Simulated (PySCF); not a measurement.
# C2H8N2OSi: core binding energies at several levels of theory, part 3 of 4

PySCF 2.14.0. Atoms count from 0. The steps go on from the part before.

**7. Core holes by ΔSCF: HF, X2C**

Job settings and geometry (Å):

```
{"job": {"kind": "xps", "xc": "HF"}, "charge": 0, "multiplicity": 1}
C      2.121555    -0.337483     0.476137
C      0.963589     0.623069     0.508138
O      1.127759     1.827119     0.469595
Si    -0.845949    -0.070978     0.602455
N     -1.720338     1.377484     0.338856
N     -1.116355    -1.317003    -0.560725
H      1.973843    -1.068801    -0.334284
H      2.141713    -0.915953     1.414873
H      3.070492     0.202104     0.350072
H     -1.029825    -0.771498     1.917209
H     -1.173819     2.231854     0.411431
H     -2.709210     1.510154     0.499794
H     -1.282358    -1.094224    -1.534985
H     -1.532083    -2.201355    -0.298035
```

With the program's defaults for keys left out, this is: delta-SCF UKS HF, pcX-2 on the ionised atom, pcseg-1 elsewhere, spin-free X2C.

The program printed:

```text
ground state, core basis on atom 0 (C), 159 functions
  cycle   1  E = -553.61629592  |g| = 7.30e-01
  cycle   2  E = -553.69470373  |g| = 5.73e-01
  cycle   3  E = -553.75609125  |g| = 7.60e-02
  cycle   4  E = -553.75861558  |g| = 2.32e-02
  cycle   5  E = -553.75884839  |g| = 9.42e-03
  cycle   6  E = -553.75890120  |g| = 4.40e-03
  cycle   7  E = -553.75891383  |g| = 1.39e-03
  cycle   8  E = -553.75891500  |g| = 3.84e-04
  E(ground) = -553.75891500 Eh
hole in C 1s of atom 0
  cycle   1  E = -542.52625003  |g| = 1.49e+00
  cycle   2  E = -542.88017441  |g| = 7.59e-01
  cycle   3  E = -543.06581553  |g| = 1.34e-01
  cycle   4  E = -543.07179915  |g| = 5.93e-02
  cycle   5  E = -543.07326297  |g| = 1.69e-02
  cycle   6  E = -543.07373452  |g| = 9.43e-03
  cycle   7  E = -543.07394959  |g| = 3.38e-03
  cycle   8  E = -543.07397554  |g| = 1.16e-03
  cycle   9  E = -543.07397884  |g| = 7.70e-04
  cycle  10  E = -543.07398028  |g| = 7.23e-04
  cycle  11  E = -543.07398190  |g| = 7.08e-04
  cycle  12  E = -543.07398486  |g| = 6.94e-04
  cycle  13  E = -543.07400011  |g| = 6.30e-04
  cycle  14  E = -543.07402909  |g| = 5.59e-04
  cycle  15  E = -543.07403502  |g| = 3.29e-04
  E(ion) = -543.07403502 Eh   <S^2> = 0.7934   hole on atom = 1.000   binding energy = 290.750 eV
ground state, core basis on atom 1 (C), 159 functions
  cycle   1  E = -553.76712692  |g| = 3.30e-02
  cycle   2  E = -553.76726674  |g| = 8.02e-03
  cycle   3  E = -553.76727609  |g| = 4.88e-03
  cycle   4  E = -553.76728064  |g| = 7.47e-04
  cycle   5  E = -553.76728080  |g| = 2.09e-04
  E(ground) = -553.76728080 Eh
hole in C 1s of atom 1
  cycle   1  E = -542.45602203  |g| = 1.49e+00
  cycle   2  E = -542.70816538  |g| = 9.55e-01
  cycle   3  E = -542.98281275  |g| = 2.44e-01
  cycle   4  E = -543.00439115  |g| = 7.36e-02
  cycle   5  E = -543.00745443  |g| = 2.93e-02
  cycle   6  E = -543.00965038  |g| = 2.85e-02
  cycle   7  E = -543.01044808  |g| = 2.90e-02
  cycle   8  E = -543.00533015  |g| = 2.29e-02
  cycle   9  E = -543.00093815  |g| = 1.28e-02
  cycle  10  E = -543.00052241  |g| = 6.51e-03
[... 30 cycles left out ...]
  cycle  41  E = -542.99978583  |g| = 4.07e-03
  cycle  42  E = -542.99978350  |g| = 4.07e-03
  cycle  43  E = -542.99979926  |g| = 3.99e-03
  cycle  44  E = -542.99981600  |g| = 3.92e-03
  cycle  45  E = -542.99984343  |g| = 3.80e-03
  cycle  46  E = -542.99984128  |g| = 3.81e-03
  cycle  47  E = -543.00003521  |g| = 3.20e-03
  cycle  48  E = -543.00036056  |g| = 3.60e-03
  cycle  49  E = -542.99992358  |g| = 3.49e-03
  cycle  50  E = -543.00006329  |g| = 3.17e-03
hole again with damping 0.5
  cycle   1  E = -542.45602203  |g| = 1.49e+00
  cycle   2  E = -542.70816538  |g| = 9.55e-01
  cycle   3  E = -542.99904637  |g| = 1.16e-01
  cycle   4  E = -543.00427895  |g| = 5.30e-02
  cycle   5  E = -543.00582202  |g| = 3.74e-02
  cycle   6  E = -543.00789145  |g| = 2.88e-02
  cycle   7  E = -543.00998085  |g| = 2.88e-02
  cycle   8  E = -543.01092065  |g| = 2.94e-02
  cycle   9  E = -543.00297966  |g| = 1.95e-02
  cycle  10  E = -543.00103079  |g| = 1.17e-02
[... 60 cycles left out ...]
  cycle  71  E = -543.00019191  |g| = 3.24e-03
  cycle  72  E = -543.00029619  |g| = 3.48e-03
  cycle  73  E = -543.00033821  |g| = 3.62e-03
  cycle  74  E = -543.00034659  |g| = 3.64e-03
  cycle  75  E = -543.00016725  |g| = 3.20e-03
  cycle  76  E = -543.00019783  |g| = 3.23e-03
  cycle  77  E = -543.00021537  |g| = 3.26e-03
  cycle  78  E = -543.00018105  |g| = 3.21e-03
  cycle  79  E = -543.00017655  |g| = 3.21e-03
  cycle  80  E = -542.99974382  |g| = 4.35e-03
hole again, all orbitals by overlap
  cycle   1  E = -542.45602203  |g| = 1.49e+00
  cycle   2  E = -542.70816538  |g| = 9.55e-01
  cycle   3  E = -542.99904637  |g| = 1.16e-01
  cycle   4  E = -543.00427895  |g| = 5.30e-02
  cycle   5  E = -543.00582202  |g| = 3.74e-02
  cycle   6  E = -543.00789145  |g| = 2.88e-02
  cycle   7  E = -543.00998085  |g| = 2.88e-02
  cycle   8  E = -543.01092065  |g| = 2.94e-02
  cycle   9  E = -543.00297966  |g| = 1.95e-02
  cycle  10  E = -543.00103079  |g| = 1.17e-02
[... 60 cycles left out ...]
  cycle  71  E = -543.00019191  |g| = 3.24e-03
  cycle  72  E = -543.00029619  |g| = 3.48e-03
  cycle  73  E = -543.00033821  |g| = 3.62e-03
  cycle  74  E = -543.00034659  |g| = 3.64e-03
  cycle  75  E = -543.00016725  |g| = 3.20e-03
  cycle  76  E = -543.00019783  |g| = 3.23e-03
  cycle  77  E = -543.00021537  |g| = 3.26e-03
  cycle  78  E = -543.00018105  |g| = 3.21e-03
  cycle  79  E = -543.00017655  |g| = 3.21e-03
  cycle  80  E = -542.99974382  |g| = 4.35e-03
  E(ion) = -542.99974382 Eh   <S^2> = 0.9138   hole on atom = 1.000   binding energy = 293.000 eV
ground state, core basis on atom 2 (O), 159 functions
  cycle   1  E = -553.78758256  |g| = 3.65e-02
  cycle   2  E = -553.78767875  |g| = 1.62e-02
  cycle   3  E = -553.78771715  |g| = 6.63e-03
  cycle   4  E = -553.78772516  |g| = 6.11e-04
  cycle   5  E = -553.78772537  |g| = 2.62e-04
  E(ground) = -553.78772537 Eh
hole in O 1s of atom 2
  cycle   1  E = -533.22556840  |g| = 2.20e+00
  cycle   2  E = -533.73621793  |g| = 1.22e+00
  cycle   3  E = -534.05723537  |g| = 1.16e-01
  cycle   4  E = -534.06236050  |g| = 3.12e-02
  cycle   5  E = -534.06305351  |g| = 1.49e-02
  cycle   6  E = -534.06335365  |g| = 4.91e-03
  cycle   7  E = -534.06339019  |g| = 2.31e-03
  cycle   8  E = -534.06339764  |g| = 1.18e-03
  cycle   9  E = -534.06340008  |g| = 3.43e-04
  E(ion) = -534.06340008 Eh   <S^2> = 0.7731   hole on atom = 1.000   binding energy = 536.726 eV
ground state, core basis on atom 3 (Si), 170 functions
  cycle   1  E = -553.83691741  |g| = 8.37e-02
  cycle   2  E = -553.83736067  |g| = 2.74e-02
  cycle   3  E = -553.83745865  |g| = 1.53e-02
  cycle   4  E = -553.83750152  |g| = 1.16e-03
  cycle   5  E = -553.83750212  |g| = 4.33e-04
  E(ground) = -553.83750212 Eh
hole in Si 1s of atom 3
  cycle   1  E = -484.88271733  |g| = 4.32e+00
  cycle   2  E = -485.80214508  |g| = 1.02e+00
  cycle   3  E = -485.91571724  |g| = 1.43e-01
  cycle   4  E = -485.92200196  |g| = 6.54e-02
  cycle   5  E = -485.92367678  |g| = 1.27e-02
  cycle   6  E = -485.92376985  |g| = 4.52e-03
  cycle   7  E = -485.92379537  |g| = 1.89e-03
  cycle   8  E = -485.92380176  |g| = 1.04e-03
  cycle   9  E = -485.92380432  |g| = 4.98e-04
  E(ion) = -485.92380432 Eh   <S^2> = 0.7540   hole on atom = 1.000   binding energy = 1848.026 eV
hole in Si 2p of atom 3
  cycle   1  E = -549.59762329  |g| = 1.21e+00
  cycle   2  E = -549.86678117  |g| = 4.32e-01
  cycle   3  E = -549.90949253  |g| = 7.30e-02
  cycle   4  E = -549.91137841  |g| = 3.44e-02
  cycle   5  E = -549.91192398  |g| = 8.91e-03
  cycle   6  E = -549.91201025  |g| = 4.48e-03
  cycle   7  E = -549.91204798  |g| = 2.19e-03
  cycle   8  E = -549.91205873  |g| = 1.16e-03
  cycle   9  E = -549.91206273  |g| = 6.07e-04
  cycle  10  E = -549.91206399  |g| = 4.81e-04
  E(ion) = -549.91206399 Eh   <S^2> = 0.7599   hole on atom = 1.002   binding energy = 106.817 eV
  2p3/2 = 106.610 eV   2p1/2 = 107.204 eV
ground state, core basis on atom 4 (N), 159 functions
  cycle   1  E = -553.77255683  |g| = 3.02e-02
  cycle   2  E = -553.77265441  |g| = 5.13e-03
  cycle   3  E = -553.77266051  |g| = 2.64e-03
  cycle   4  E = -553.77266209  |g| = 4.64e-04
  E(ground) = -553.77266209 Eh
hole in N 1s of atom 4
  cycle   1  E = -538.23426255  |g| = 1.84e+00
  cycle   2  E = -538.66776586  |g| = 9.85e-01
  cycle   3  E = -538.91978481  |g| = 1.02e-01
  cycle   4  E = -538.92341073  |g| = 2.16e-02
  cycle   5  E = -538.92385579  |g| = 1.31e-02
  cycle   6  E = -538.92406371  |g| = 5.70e-03
  cycle   7  E = -538.92411309  |g| = 1.80e-03
  cycle   8  E = -538.92411724  |g| = 8.41e-04
  cycle   9  E = -538.92411784  |g| = 2.98e-04
  E(ion) = -538.92411784 Eh   <S^2> = 0.7745   hole on atom = 1.000   binding energy = 404.049 eV
```

Run time: 2.8 min. Hardware: 1 thread of Arm Neoverse N1, shared host; peak memory 0.65 GiB.

Why it failed: The run did not converge. Numbers from the part that failed are no properties of the molecule.

**8. Core-electron binding energies: SCAN, X2C**

The job, as its differences from that of step 7:

```diff
@@ -1,2 +1,2 @@
-{"job": {"kind": "xps", "xc": "HF"}, "charge": 0, "multiplicity": 1}
+{"job": {"kind": "xps", "basis": "pcX-1"}, "charge": 0, "multiplicity": 1}
 C      2.121555    -0.337483     0.476137
```

Level: delta-SCF UKS SCAN, pcX-1 on the ionised atom, pcseg-1 elsewhere, spin-free X2C.

The program printed:

```text
ground state, core basis on atom 0 (C), 138 functions
  cycle   1  E = -555.62776931  |g| = 8.97e-01
  cycle   2  E = -555.02556557  |g| = 1.86e+00
  cycle   3  E = -555.76135256  |g| = 4.07e-01
  cycle   4  E = -555.79642106  |g| = 7.77e-02
  cycle   5  E = -555.79758528  |g| = 3.19e-02
  cycle   6  E = -555.79784249  |g| = 8.07e-03
  cycle   7  E = -555.79785638  |g| = 2.57e-03
  cycle   8  E = -555.79785951  |g| = 7.17e-04
  cycle   9  E = -555.79786100  |g| = 2.95e-04
  E(ground) = -555.84510565 Eh
hole in C 1s of atom 0
  cycle   1  E = -544.55721736  |g| = 1.50e+00
  cycle   2  E = -542.74657479  |g| = 2.28e+00
  cycle   3  E = -544.83669333  |g| = 7.69e-01
  cycle   4  E = -544.97246390  |g| = 5.87e-01
  cycle   5  E = -545.09265184  |g| = 2.22e-01
  cycle   6  E = -545.11155234  |g| = 7.81e-02
  cycle   7  E = -545.11419398  |g| = 1.44e-02
  cycle   8  E = -545.11429066  |g| = 7.40e-03
  cycle   9  E = -545.11431769  |g| = 3.65e-03
  cycle  10  E = -545.11432435  |g| = 1.22e-03
  cycle  11  E = -545.11432591  |g| = 4.78e-04
  E(ion) = -545.16070324 Eh   <S^2> = 0.7666   hole on atom = 1.000   binding energy = 290.737 eV
ground state, core basis on atom 1 (C), 138 functions
  cycle   1  E = -555.79621420  |g| = 4.92e-02
  cycle   2  E = -555.79548168  |g| = 7.55e-02
  cycle   3  E = -555.79660586  |g| = 2.41e-02
  cycle   4  E = -555.79671873  |g| = 5.04e-03
  cycle   5  E = -555.79672376  |g| = 1.10e-03
  cycle   6  E = -555.79672276  |g| = 3.32e-04
  E(ground) = -555.84387821 Eh
hole in C 1s of atom 1
  cycle   1  E = -544.48360167  |g| = 1.50e+00
  cycle   2  E = -542.17401455  |g| = 2.39e+00
  cycle   3  E = -544.62611152  |g| = 9.15e-01
  cycle   4  E = -544.89627193  |g| = 6.10e-01
  cycle   5  E = -544.99279056  |g| = 3.50e-01
  cycle   6  E = -544.85046916  |g| = 5.00e-01
  cycle   7  E = -545.03735976  |g| = 1.17e-01
  cycle   8  E = -545.04510691  |g| = 4.17e-02
  cycle   9  E = -544.97114110  |g| = 3.24e-01
  cycle  10  E = -545.03953642  |g| = 9.76e-02
  cycle  11  E = -545.04524889  |g| = 3.95e-02
  cycle  12  E = -545.04643706  |g| = 9.72e-03
  cycle  13  E = -545.04658336  |g| = 6.71e-03
  cycle  14  E = -545.04663544  |g| = 9.90e-03
  cycle  15  E = -545.04666341  |g| = 1.00e-02
  cycle  16  E = -545.04669722  |g| = 7.20e-03
  cycle  17  E = -545.04672894  |g| = 3.08e-03
  cycle  18  E = -545.04673381  |g| = 1.39e-03
  cycle  19  E = -545.04673447  |g| = 1.19e-03
  cycle  20  E = -545.04673563  |g| = 8.62e-04
  cycle  21  E = -545.04673529  |g| = 4.01e-04
  E(ion) = -545.09295879 Eh   <S^2> = 0.9250   hole on atom = 1.000   binding energy = 292.547 eV
ground state, core basis on atom 2 (O), 138 functions
  cycle   1  E = -555.79890069  |g| = 4.32e-02
  cycle   2  E = -555.79805615  |g| = 7.35e-02
  cycle   3  E = -555.79915073  |g| = 2.21e-02
  cycle   4  E = -555.79923313  |g| = 6.61e-03
  cycle   5  E = -555.79924483  |g| = 1.26e-03
  cycle   6  E = -555.79924372  |g| = 2.72e-04
  E(ground) = -555.84398451 Eh
hole in O 1s of atom 2
  cycle   1  E = -535.21371629  |g| = 2.21e+00
  cycle   2  E = -533.45604344  |g| = 2.47e+00
  cycle   3  E = -535.35848088  |g| = 1.13e+00
  cycle   4  E = -536.00343912  |g| = 3.34e-01
  cycle   5  E = -536.03422757  |g| = 1.32e-01
  cycle   6  E = -536.03834849  |g| = 8.15e-02
  cycle   7  E = -536.04177800  |g| = 1.56e-02
  cycle   8  E = -536.04189098  |g| = 6.96e-03
  cycle   9  E = -536.04191853  |g| = 2.28e-03
  cycle  10  E = -536.04192266  |g| = 1.06e-03
  cycle  11  E = -536.04192382  |g| = 4.00e-04
  E(ion) = -536.08944219 Eh   <S^2> = 0.7702   hole on atom = 1.000   binding energy = 537.548 eV
ground state, core basis on atom 3 (Si), 150 functions
  cycle   1  E = -555.89660255  |g| = 1.82e-01
  cycle   2  E = -555.89641186  |g| = 5.07e-02
  cycle   3  E = -555.89515359  |g| = 9.00e-02
  cycle   4  E = -555.89675104  |g| = 1.61e-02
  cycle   5  E = -555.89679194  |g| = 5.03e-03
  cycle   6  E = -555.89680050  |g| = 2.37e-04
  E(ground) = -555.90208720 Eh
hole in Si 1s of atom 3
  cycle   1  E = -486.96434153  |g| = 4.35e+00
  cycle   2  E = -486.90803109  |g| = 2.22e+00
  cycle   3  E = -487.30033739  |g| = 1.20e+00
  cycle   4  E = -487.81896423  |g| = 6.95e-01
  cycle   5  E = -487.98472875  |g| = 2.55e-01
  cycle   6  E = -488.01223403  |g| = 7.42e-02
  cycle   7  E = -488.01437389  |g| = 2.93e-02
  cycle   8  E = -488.01479608  |g| = 6.22e-03
  cycle   9  E = -488.01481385  |g| = 2.38e-03
  cycle  10  E = -488.01481874  |g| = 3.10e-04
  E(ion) = -488.02902208 Eh   <S^2> = 0.7521   hole on atom = 1.000   binding energy = 1846.920 eV
hole in Si 2p of atom 3
  cycle   1  E = -551.62271965  |g| = 1.24e+00
  cycle   2  E = -551.36334678  |g| = 1.24e+00
  cycle   3  E = -551.77147455  |g| = 6.17e-01
  cycle   4  E = -551.91838090  |g| = 2.36e-01
  cycle   5  E = -551.93842838  |g| = 7.90e-02
  cycle   6  E = -551.94104376  |g| = 2.81e-02
  cycle   7  E = -551.94141546  |g| = 5.69e-03
  cycle   8  E = -551.94142731  |g| = 3.05e-03
  cycle   9  E = -551.94143189  |g| = 6.65e-04
  cycle  10  E = -551.94143156  |g| = 3.94e-04
  E(ion) = -551.95855871 Eh   <S^2> = 0.7512   hole on atom = 1.003   binding energy = 107.309 eV
  2p3/2 = 107.093 eV   2p1/2 = 107.714 eV
ground state, core basis on atom 4 (N), 138 functions
  cycle   1  E = -555.79717073  |g| = 5.10e-02
  cycle   2  E = -555.79651369  |g| = 7.37e-02
  cycle   3  E = -555.79766983  |g| = 1.30e-02
  cycle   4  E = -555.79769078  |g| = 9.25e-03
  cycle   5  E = -555.79770646  |g| = 3.16e-03
  cycle   6  E = -555.79770705  |g| = 3.95e-04
  E(ground) = -555.84297862 Eh
hole in N 1s of atom 4
  cycle   1  E = -540.24473259  |g| = 1.86e+00
  cycle   2  E = -539.43976349  |g| = 2.11e+00
  cycle   3  E = -540.83018767  |g| = 5.16e-01
  cycle   4  E = -540.83555393  |g| = 4.90e-01
  cycle   5  E = -540.92605080  |g| = 1.67e-01
  cycle   6  E = -540.93679806  |g| = 5.24e-02
  cycle   7  E = -540.93797726  |g| = 1.36e-02
  cycle   8  E = -540.93806701  |g| = 4.25e-03
  cycle   9  E = -540.93807732  |g| = 1.11e-03
  cycle  10  E = -540.93807901  |g| = 3.77e-04
  E(ion) = -540.98257800 Eh   <S^2> = 0.7635   hole on atom = 1.000   binding energy = 404.372 eV
```

Wall time 70 s (1 thread of Arm Neoverse N1, shared host); peak memory 0.55 GiB.

Binding energies by hole, beside the orbital energy of the ground state; the difference holds orbital relaxation and, for a density functional, its self-interaction error:

| hole | stands for | environment | ΔSCF (eV; 2p as the shell's mean) | −ε (eV) | ⟨S²⟩ |
| --- | --- | --- | --- | --- | --- |
| C1s on C0 | C0 | methyl carbon α to a carbonyl | 290.74 | 273.5 | 0.767 |
| C1s on C1 | C1 | carbonyl carbon | 292.55 (doubtful) | 275.5 | 0.925 |
| O1s on O2 | O2 | carbonyl oxygen | 537.55 | 516.1 | 0.770 |
| Si1s on Si3 | Si3 | silicon bonded to C, 2 N, H | 1846.92 | 1793.6 | 0.752 |
| Si2p on Si3 | Si3 | silicon bonded to C, 2 N, H | 107.30 | 96.4 | 0.751 |
| N1s on N4 | N4, N5 | nitrogen bonded to Si, 2 H | 404.37 | 385.1 | 0.764 |

Each hole run stands for the others of its class of like atoms.

Doubtful: the ion did not converge, its hole moved, or its ⟨S²⟩ is well above 0.75.

With the spin-orbit splitting: Si3 2p3/2 107.09, 2p1/2 107.71 eV. The table gives each 2p level as the mean over the whole 2p shell (two parts 2p3/2, one part 2p1/2), which differs a little from the single hole in the log.

(Continued in part 4 of 4.)
